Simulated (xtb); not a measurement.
# CH6OSSi2 (SMILES CS[Si]O[SiH3]) at GFN2-xTB

Aim: the energy change on altering one bond length of CH6OSSi2 at GFN2-xTB, from 2 runs. 

The results are computed with xtb 6.7.1.

17 further runs of the same task are left out: 17 set aside as unsound or not needed.

## Step 1: Starting point

CH6OSSi2: 11 atoms, total charge 0, spin state singlet. SMILES: `CS[Si]O[SiH3]`. The shape is that of a PBE0-D4/def2-TZVP optimisation. This is one conformer, not always the lowest.

Bond lengths: C1–S2 1.812 Å, S2–Si3 2.139 Å, Si3–O4 1.654 Å, O4–Si5 1.647 Å, C1–H6 1.088 Å, C1–H7 1.089 Å, C1–H8 1.089 Å, Si5–H9 1.483 Å, Si5–H10 1.486 Å, Si5–H11 1.483 Å. Some angles: C1–S2–Si3 108.5°, S2–Si3–O4 101.9°, Si3–O4–Si5 140.1°, S2–C1–H6 110.3°, S2–C1–H7 108.6°, S2–C1–H8 108.7°, O4–Si5–H9 108.6°, O4–Si5–H10 110.4°, O4–Si5–H11 108.6°, H6–C1–H7 109.9°.

## Step 2: Energy and forces at GFN2-xTB

Contents of detailed.inp:

```
$chrg 0
$spin 0
$end
```

Contents of input.xyz:

```xyz
11

C      0.07210     1.98330    -1.01680
S     -0.53440     0.86390    -2.30550
Si    -0.66010    -1.10830    -1.48590
O     -0.14000    -0.86590     0.06560
Si     0.12690    -1.70940     1.45450
H      0.23410     1.43770    -0.08920
H     -0.66730     2.76790    -0.86160
H      1.00740     2.42880    -1.35300
H      1.56020    -1.58630     1.81610
H     -0.22140    -3.14160     1.26590
H     -0.71190    -1.12720     2.53040
```

Run with:

```sh
$ xtb input.xyz -I detailed.inp --gfn 2 --grad | tee out.txt
```

Log, shortened:

```text
* xtb version 6.7.1
[...]
          :  # basis functions                  44          :
[...]
          :  # electrons                        30          :
[...]
          :  Hamiltonian                  GFN2-xTB          :
[...]
          :  net charge                          0          :
          :  unpaired electrons                  0          :
[...]
   *** convergence criteria satisfied after 14 iterations ***
[...]
         ::                     SUMMARY                     ::
         :::::::::::::::::::::::::::::::::::::::::::::::::::::
         :: total energy             -16.049139330071 Eh    ::
         :: gradient norm              0.026092074982 Eh/a0 ::
         :: HOMO-LUMO gap              2.608620325966 eV    ::
         ::.................................................::
         :: SCC energy               -16.161449127354 Eh    ::
         :: -> isotropic ES            0.045235022021 Eh    ::
         :: -> anisotropic ES         -0.002032158208 Eh    ::
         :: -> anisotropic XC          0.002701771861 Eh    ::
         :: -> dispersion             -0.008570368940 Eh    ::
         :: repulsion energy           0.112309797284 Eh    ::
         :: add. restraining           0.000000000000 Eh    ::
         :: total charge               0.000000000000 e     ::
         :::::::::::::::::::::::::::::::::::::::::::::::::::::
[...]
        15        2.0000           -0.3495792              -9.5125 (HOMO)
        16                         -0.2537141              -6.9039 (LUMO)
[...]
     #   Z          covCN         q      C6AA      α(0)
     1   6 C        3.744    -0.031    21.208     6.570
     2  16 S        1.846    -0.341   155.938    21.018
     3  14 Si       1.747     0.483   180.609    28.563
     4   8 O        1.538    -0.450    21.927     6.317
     5  14 Si       3.607     0.523    97.424    18.952
     6   1 H        0.925     0.051     2.309     2.376
     7   1 H        0.925     0.044     2.394     2.420
     8   1 H        0.925     0.044     2.397     2.421
     9   1 H        0.912    -0.103     5.664     3.723
    10   1 H        0.911    -0.118     6.247     3.910
    11   1 H        0.912    -0.102     5.655     3.720
[...]
     #   Z sym  total        # sym  WBO       # sym  WBO       # sym  WBO
 ---------------------------------------------------------------------------
     1   6 C    3.980 --     2 S    1.000     8 H    0.986     7 H    0.986
                             6 H    0.980
     2  16 S    2.272 --     3 Si   1.200     1 C    1.000
     3  14 Si   2.428 --     2 S    1.200     4 O    1.133
     4   8 O    2.343 --     3 Si   1.133     5 Si   1.079
     5  14 Si   3.807 --     4 O    1.079    11 H    0.889     9 H    0.889
                            10 H    0.889
     6   1 H    0.997 --     1 C    0.980
     7   1 H    0.998 --     1 C    0.986
     8   1 H    0.998 --     1 C    0.986
     9   1 H    0.989 --     5 Si   0.889
    10   1 H    0.985 --     5 Si   0.889
    11   1 H    0.989 --     5 Si   0.889
[...]
molecular dipole:
                 x           y           z       tot (Debye)
 q only:       -0.084      -0.843       0.253
   full:        0.259      -0.258       1.007       2.724
molecular quadrupole (traceless):
[...]
          | TOTAL ENERGY              -16.049139330071 Eh   |
          | GRADIENT NORM               0.026092074982 Eh/α |
          | HOMO-LUMO GAP               2.608620325966 eV   |
           -------------------------------------------------
[...]
```

Standard error:

```text
normal termination of xtb
```

Wall time 0.046 s (1 thread of Intel Xeon Platinum 8259CL at 2.50GHz (Skylake/Cascade Lake), shared host).

## Step 3: The distorted shape, same level

Contents of mol.xyz:

```xyz
11
start
C      0.17657800     2.41291300    -0.96022600
S     -0.42992200     1.29351300    -2.24892600
Si    -0.55562200    -0.67868700    -1.42932600
O     -0.03552200    -0.43628700     0.12217400
Si     0.23137800    -1.27978700     1.51107400
H      0.33857800     1.86731300    -0.03262600
H     -0.56282200     3.19751300    -0.80502600
H      1.11187800     2.85841300    -1.29642600
H      1.66467800    -1.15668700     1.87267400
H     -0.22140000    -3.14160000     1.26590000
H     -0.60742200    -0.69758700     2.58697400
```

Run with:

```sh
$ xtb mol.xyz --grad --gfn 2 | tee mol.out
```

Log, shortened:

```text
* xtb version 6.7.1
[...]
          :  # basis functions                  44          :
[...]
          :  # electrons                        30          :
[...]
          :  Hamiltonian                  GFN2-xTB          :
[...]
          :  net charge                          0          :
          :  unpaired electrons                  0          :
[...]
   *** convergence criteria satisfied after 15 iterations ***
[...]
         ::                     SUMMARY                     ::
         :::::::::::::::::::::::::::::::::::::::::::::::::::::
         :: total energy             -16.018399540863 Eh    ::
         :: gradient norm              0.065451158360 Eh/a0 ::
         :: HOMO-LUMO gap              2.605896540682 eV    ::
         ::.................................................::
         :: SCC energy               -16.123184437301 Eh    ::
         :: -> isotropic ES            0.045703321442 Eh    ::
         :: -> anisotropic ES         -0.001310828268 Eh    ::
         :: -> anisotropic XC          0.004258890228 Eh    ::
         :: -> dispersion             -0.010017798906 Eh    ::
         :: repulsion energy           0.104784896439 Eh    ::
         :: add. restraining           0.000000000000 Eh    ::
         :: total charge              -0.000000000000 e     ::
         :::::::::::::::::::::::::::::::::::::::::::::::::::::
[...]
        15        2.0000           -0.3528676              -9.6020 (HOMO)
        16                         -0.2571026              -6.9961 (LUMO)
[...]
molecular dipole:
                 x           y           z       tot (Debye)
 q only:        0.010      -0.350       0.236
   full:        0.364       0.246       1.018       2.819
molecular quadrupole (traceless):
[...]
          | TOTAL ENERGY              -16.018399540863 Eh   |
          | GRADIENT NORM               0.065451158360 Eh/α |
          | HOMO-LUMO GAP               2.605896540682 eV   |
           -------------------------------------------------
[...]
```

Standard error:

```text
normal termination of xtb
```

Run time: 0.046 s. Hardware: 1 thread of Intel Xeon Platinum 8259CL at 2.50GHz (Skylake/Cascade Lake), shared host.

## Step 4: Results

Level: GFN2-xTB.

```
                                                           quantity          value
                                          first shape: total energy   -16.04914 Eh
                                         first shape: dipole moment         2.72 D
                                           first shape: HOMO energy       -9.51 eV
                                           first shape: LUMO energy       -6.90 eV
                                         first shape: HOMO–LUMO gap        2.61 eV
                                     first shape: dispersion energy  -22.50 kJ/mol
                              first shape: largest force on an atom     0.699 eV/Å
                        first shape: mean polarisability (D4 model)    100.0 bohr³
                                      distorted shape: total energy   -16.01840 Eh
                                     distorted shape: dipole moment         2.82 D
                                       distorted shape: HOMO energy       -9.60 eV
                                       distorted shape: LUMO energy       -7.00 eV
                                     distorted shape: HOMO–LUMO gap        2.61 eV
                                 distorted shape: dispersion energy  -26.30 kJ/mol
                          distorted shape: largest force on an atom     2.587 eV/Å
                    distorted shape: mean polarisability (D4 model)    114.5 bohr³
energy change with the Si5–H10 bond stretched from 1.486 to 1.932 Å       0.836 eV
```

In words: With the Si5–H10 bond stretched from 1.486 to 1.932 Å the energy rises by 0.84 eV (19.3 kcal/mol). The first shape isn't relaxed at this level, so the change isn't measured from a minimum. The largest force (first shape) is 0.70 eV/Å: the shape isn't a stationary point for this species at this level. Mulliken charges (distorted shape) run from -0.44 on O4 to +0.54 on Si5.
